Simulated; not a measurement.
Debugging a scan of ordered alloys across composition of Ti-Pd mixtures (unnamed code through its Python package).

`alloy.py`
```python
"""Mixing of Ti and Pd on the fcc lattice, after relaxing cells and atoms."""

from collections import Counter

import dft as az
import numpy as np
import pandas as pd


def fcc(A, a):
    return (
        az.Lattice.fcc(a)
        .space_group(225)
        .atom(A, [0, 0, 0])
        .primitive()
    )

A_FIRST, A_LAST = 4.13, 3.89


def run_phase(name, crystal):
    calc = (
        crystal.calculation()
        .functional("r2scan")
        .basis(650)
        .kpoints(spacing=0.27)
        .occupations("fermi_dirac", width=0.1)
        .pseudopotentials("hgh")
        .band_table()
    )
    calc = calc.relax(force_tolerance=0.03, max_steps=30, cell=True)
    return calc.run(threads=1)


def volume_per_atom(outcome):
    return abs(np.linalg.det(outcome.lattice.cell_ang)) / len(outcome.lattice.sites)


def counts(outcome):
    return Counter(site.symbol for site in outcome.lattice.sites)

# swap the mixed sites of the conventional cell one by one
phases = {}
for k in range(4 + 1):
    a = A_FIRST + (A_LAST - A_FIRST) * k / 4
    cell = fcc("Ti", a).conventional().resolved()
    sites = [site.position for site in cell.sites if site.symbol == "Ti"]
    for position in sites[:k]:
        cell = cell.substitution("Pd", at=position, replaces="Ti")
    phases[f"Ti{4 - k}Pd{k}"] = cell.resolved()

done = {}
for name, crystal in phases.items():
    done[name] = run_phase(name, crystal)
    print(f"{name}: {done[name].report['energy_sigma0_ev']:.4f} eV, {len(done[name].lattice.sites)} atoms")

# x is the share of the second element on the mixed sites; both end members stand on this same lattice
x = {name: counts(o)["Pd"] / (counts(o)["Ti"] + counts(o)["Pd"]) for name, o in done.items()}
first, last = min(x, key=x.get), max(x, key=x.get)
energy = {name: o.report["energy_sigma0_ev"] / len(o.lattice.sites) for name, o in done.items()}
volume = {name: volume_per_atom(o) for name, o in done.items()}
rows = []
for name in sorted(done, key=x.get):
    line = lambda table: (1 - x[name]) * table[first] + x[name] * table[last]
    rows.append((name, x[name], 1000 * (energy[name] - line(energy)), volume[name], 100 * (volume[name] / line(volume) - 1)))
print(pd.DataFrame(rows, columns=["cell", "x(Pd)", "E_mix (meV/atom)", "V (A^3/atom)", "excess V (%)"]).round(4).to_string(index=False))
```

Running `python alloy.py` prints:
```text
Traceback (most recent call last):
  File "alloy.py", line 54, in <module>
    done[name] = run_phase(name, crystal)
                 ~~~~~~~~~^^^^^^^^^^^^^^^
  File "alloy.py", line 28, in run_phase
    .pseudopotentials("hgh")
     ~~~~~~~~~~~~~~~~^^^^^^^
  ...
dft.errors.InputError: .pseudopotentials('hgh'): not one of nc, nc_fr, paw, paw_fr, all_electron  [hamiltonian.pseudopotentials.kind]
```
(Library frames cut from the traceback.)

Why does it end like this?

The fault: that kind of potential isn't served. The correction:

```diff
--- before
+++ after
@@ -27,3 +27,2 @@
         .occupations("fermi_dirac", width=0.1)
-        .pseudopotentials("hgh")
         .band_table()
```

With that change:

Output of `python alloy.py`:
```text
Ti4Pd0: -10017.2182 eV, 4 atoms
Ti3Pd1: -14499.7345 eV, 4 atoms
Ti2Pd2: -18982.3463 eV, 4 atoms
Ti1Pd3: -23464.2524 eV, 4 atoms
Ti0Pd4: -27942.9908 eV, 4 atoms
  cell  x(Pd)  E_mix (meV/atom)  V (A^3/atom)  excess V (%)
Ti4Pd0   0.00            0.0000       17.3934        0.0000
Ti3Pd1   0.25         -268.2827       16.2573       -3.1138
Ti2Pd2   0.50         -560.4376       15.3289       -5.1793
Ti1Pd3   0.75         -676.1941       14.7634       -5.0738
Ti0Pd4   1.00            0.0000       14.9389        0.0000
```

What to keep in mind:
- Total energies depend on the potentials; only differences at equal settings carry meaning.
- For the metals among these phases the mesh is modest: differences between phases can be off by up to 40 meV an atom.
- These are small ordered cells, with both end members on the same lattice, which need not be their own; they aren't random solutions. Differences under about 40 meV an atom lie within the error of mesh and functional.
- The cells are prototypes set up for this calculation and needn't exist.
- Wall time of the script: 4.3 min on 1 thread of Arm Neoverse V2 (shared host), peak memory 0.77 GiB.
